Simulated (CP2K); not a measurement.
**PM6 run of SnHOF (SMILES [OH][Sn][F])**

What is the vertical electron affinity of SnHOF at PM6? 

The results are computed with CP2K 2026.2.

1 further run of the same task is left out (it didn't finish).

## Step 1: Starting point

SnHOF has 4 atoms, charge 0, and is taken as a singlet. As SMILES, `[OH][Sn][F]`. The shape comes from GFN2-xTB, which is rough for such elements, and wasn't checked as a minimum.

Bond lengths: O1–Sn2 2.020 Å, Sn2–F3 2.083 Å, O1–H4 0.956 Å. Angles: O1–Sn2–F3 97.9°, Sn2–O1–H4 130.1°.

## Step 2: Energy and gradient at PM6

Input file molecule.xyz:

```xyz
4

O     -0.978760     0.328570    -0.531280
Sn    -0.088130    -1.234360     0.387510
F      1.721100    -0.306850     0.841040
H     -0.654220     1.212640    -0.697260
```

Input file run.inp:

```
&GLOBAL
 PROJECT run
 RUN_TYPE ENERGY_FORCE
 PRINT_LEVEL MEDIUM
&END GLOBAL
&FORCE_EVAL
 METHOD QUICKSTEP
 &DFT
  &QS
   METHOD PM6
   EPS_DEFAULT 1.0E-10
   &SE
    &COULOMB
     CUTOFF [angstrom] 50
     RC_RANGE [angstrom] 0
    &END COULOMB
    &EXCHANGE
     CUTOFF [angstrom] 50
     RC_RANGE [angstrom] 0
    &END EXCHANGE
   &END SE
  &END QS
  &POISSON
   PERIODIC NONE
   POISSON_SOLVER ANALYTIC
  &END POISSON
  &SCF
   SCF_GUESS ATOMIC
   EPS_SCF 1.0E-06
   MAX_SCF 150
   &DIAGONALIZATION
    ALGORITHM STANDARD
   &END DIAGONALIZATION
   &MIXING
    METHOD DIRECT_P_MIXING
    ALPHA 0.4
   &END MIXING
  &END SCF
  &PRINT
   &MOMENTS
    PERIODIC F
    REFERENCE COM
    MAX_MOMENT 1
   &END MOMENTS
   &MO ON
    ENERGIES T
    OCCUPATION_NUMBERS T
    NDIGITS 6
    &EACH
     QS_SCF 0
    &END EACH
    ADD_LAST NUMERIC
   &END MO
   &HIRSHFELD OFF
   &END HIRSHFELD
  &END PRINT
 &END DFT
 &SUBSYS
  &CELL
   ABC 10.7 10.4 9.5
   PERIODIC NONE
  &END CELL
  &TOPOLOGY
   COORD_FILE_NAME molecule.xyz
   COORD_FILE_FORMAT XYZ
   &CENTER_COORDINATES
   &END CENTER_COORDINATES
  &END TOPOLOGY
 &END SUBSYS
 &PRINT
  &FORCES ON
  &END FORCES
 &END PRINT
&END FORCE_EVAL
```

Command:

```
OMP_NUM_THREADS=1 cp2k.psmp -i run.inp -o run.out
```

Log:

```text
CP2K| version string:                                       CP2K version 2026.2
[...]
 GLOBAL| Method name                                                        CP2K
[...]
 GLOBAL| Run type                                                   ENERGY_FORCE
[...]
                             - Atoms:                                          4
[...]
                             - Spherical basis functions:                     13
[...]
 Number of electrons:                                                         18
[...]
     1 P_Mix/Diag. 0.40E+00    0.0     0.98182992       -28.7052831933 -2.87E+01
[...]
    17 DIIS/Diag.  0.23E-06    0.0     0.00000031       -31.2686692767 -3.25E-12
  *** SCF run converged in    17 steps ***
  Core-core repulsion energy [eV]:                            597.79864571189546
  Core Hamiltonian energy [eV]:                             -1465.83435267767754
  Two-electron integral energy [eV]:                           34.34388918975259
  Electronic energy [eV]:                                   -1448.66240808280122
  Total energy [eV]:                                         -850.86376237090587
  Atomic reference energy [eV]:                               846.66328830204372
  Heat of formation [kcal/mol]:                               -96.86524085626050
[...]
 SE_DIPOLE| Moment [Debye]          1.53728938       1.70230549       0.07084130
 SE_DIPOLE| Derivative [a.u.]       0.00000000       0.00000000       0.00000000
 ENERGY| Total FORCE_EVAL ( QS ) energy [hartree]            -31.268669276660269
 FORCES| Atomic forces [hartree/bohr]
 FORCES|   Atom     x               y               z               |f|
 FORCES|      1  1.02900546E-02 -7.65532478E-03  7.02971416E-03   1.46255292E-02
 FORCES|      2  1.46961151E-02  3.38631089E-02 -5.38334116E-03   3.73050440E-02
 FORCES|      3 -2.61910024E-02 -1.13313976E-02 -7.28779827E-03   2.94530335E-02
 FORCES|      4  1.20483258E-03 -1.48763865E-02  5.64142528E-03   1.59556941E-02
 FORCES| Sum     9.71445147E-17 -1.80411242E-16  2.77555756E-17
 FORCES| Total atomic force                                       2.06774381E-16
[...]
```

Run time: 1.1 s. Hardware: 1 thread of Intel Xeon Platinum 8375C at 2.90GHz (Ice Lake), shared host; peak memory 0.19 GiB.

## Step 3: The doublet anion, same level

molecule.xyz is that of step 2.

Input file run.inp:

```
&GLOBAL
  PROJECT run
  RUN_TYPE ENERGY_FORCE
  PRINT_LEVEL MEDIUM
&END GLOBAL

&FORCE_EVAL
  METHOD QS
  &DFT
    CHARGE -1
    MULTIPLICITY 2
    UNRESTRICTED_KOHN_SHAM T
    # Quickstep
    &QS
      METHOD PM6
      EPS_DEFAULT 1.0E-10
      &SE
        &COULOMB
          CUTOFF [angstrom] 50
          RC_RANGE [angstrom] 0
        &END COULOMB
        &EXCHANGE
          CUTOFF [angstrom] 50
          RC_RANGE [angstrom] 0
        &END EXCHANGE
      &END SE
    &END QS
    &POISSON
      PERIODIC NONE
      POISSON_SOLVER ANALYTIC
    &END POISSON
    # SCF settings
    &SCF
      SCF_GUESS ATOMIC
      EPS_SCF 1.0E-06
      MAX_SCF 150
      &DIAGONALIZATION
        ALGORITHM STANDARD
      &END DIAGONALIZATION
      &MIXING
        METHOD DIRECT_P_MIXING
        ALPHA 0.4
      &END MIXING
    &END SCF
    &PRINT
      &MOMENTS
        PERIODIC F
        REFERENCE COM
        MAX_MOMENT 1
      &END MOMENTS
      &MO ON
        ENERGIES T
        OCCUPATION_NUMBERS T
        NDIGITS 6
        &EACH
          QS_SCF 0
        &END EACH
        ADD_LAST NUMERIC
      &END MO
      &HIRSHFELD OFF
      &END HIRSHFELD
    &END PRINT
  &END DFT
  &SUBSYS
    # box in angstrom
    &CELL
      ABC [angstrom] 10.7 10.4 9.5
      PERIODIC NONE
    &END CELL
    &TOPOLOGY
      COORD_FILE_NAME molecule.xyz
      COORD_FILE_FORMAT XYZ
      &CENTER_COORDINATES
      &END CENTER_COORDINATES
    &END TOPOLOGY
  &END SUBSYS
  &PRINT
    &FORCES ON
    &END FORCES
  &END PRINT
&END FORCE_EVAL
```

Command:

```
OMP_NUM_THREADS=1 cp2k.psmp -i run.inp -o run.out
```

Log:

```text
CP2K| version string:                                       CP2K version 2026.2
[...]
 GLOBAL| Method name                                                        CP2K
[...]
 GLOBAL| Run type                                                   ENERGY_FORCE
[...]
                             - Atoms:                                          4
[...]
                             - Spherical basis functions:                     13
[...]
 Number of electrons:                                                         10
[...]
     1 P_Mix/Diag. 0.40E+00    0.0     0.49140253       -29.0747512885 -2.91E+01
[...]
    16 DIIS/Diag.  0.51E-06    0.0     0.00000091       -31.3094337606 -1.09E-10
  *** SCF run converged in    16 steps ***
  Core-core repulsion energy [eV]:                            597.79864571189546
  Core Hamiltonian energy [eV]:                             -1490.13958351139013
  Two-electron integral energy [eV]:                           80.73583481769096
  Electronic energy [eV]:                                   -1449.77166610254471
  Total energy [eV]:                                         -851.97302039064914
  Atomic reference energy [eV]:                               846.66328830204372
  Heat of formation [kcal/mol]:                              -122.44534050517569
[...]
 SE_DIPOLE| Moment [Debye]          1.03557173       1.16442321       0.04170686
 SE_DIPOLE| Derivative [a.u.]       0.00000000       0.00000000       0.00000000
 ENERGY| Total FORCE_EVAL ( QS ) energy [hartree]            -31.309433760588078
 FORCES| Atomic forces [hartree/bohr]
 FORCES|   Atom     x               y               z               |f|
 FORCES|      1 -7.74077635E-03  2.57146156E-02 -1.21649217E-02   2.94812889E-02
 FORCES|      2  1.09870907E-02  8.84706954E-04  4.38841911E-03   1.18641093E-02
 FORCES|      3 -5.63235964E-03 -1.53201494E-03 -1.87885414E-03   6.13193589E-03
 FORCES|      4  2.38604530E-03 -2.50673076E-02  9.65535669E-03   2.69682969E-02
 FORCES| Sum     2.94902991E-17  2.77555756E-17 -8.32667268E-17
 FORCES| Total atomic force                                       9.25926429E-17
[...]
```

Wall time 1.1 s (1 thread of Intel Xeon Platinum 8375C at 2.90GHz (Ice Lake), shared host); peak memory 0.19 GiB.

## Step 4: Summary of results

At PM6:

```
                                                quantity            value
                             singlet SnHOF: total energy     -31.26867 Eh
                            singlet SnHOF: dipole moment           2.29 D
                              singlet SnHOF: HOMO energy         -9.57 eV
singlet SnHOF: heat of formation at this unrelaxed shape   -96.9 kcal/mol
                 singlet SnHOF: largest force on an atom       1.918 eV/Å
                             doublet anion: total energy     -31.30943 Eh
       doublet anion: HOMO energy (highest over α and β)         -1.14 eV
doublet anion: heat of formation at this unrelaxed shape  -122.4 kcal/mol
                 doublet anion: largest force on an atom       1.516 eV/Å
       vertical electron affinity (to the doublet anion)         1.109 eV
```

At fixed nuclei the extra electron is bound by 1.11 eV (107 kJ/mol). The largest force (singlet SnHOF) is 1.92 eV/Å: the shape isn't a stationary point for this species at this level. A minimal valence basis can't be trusted even for the sign of an electron affinity.
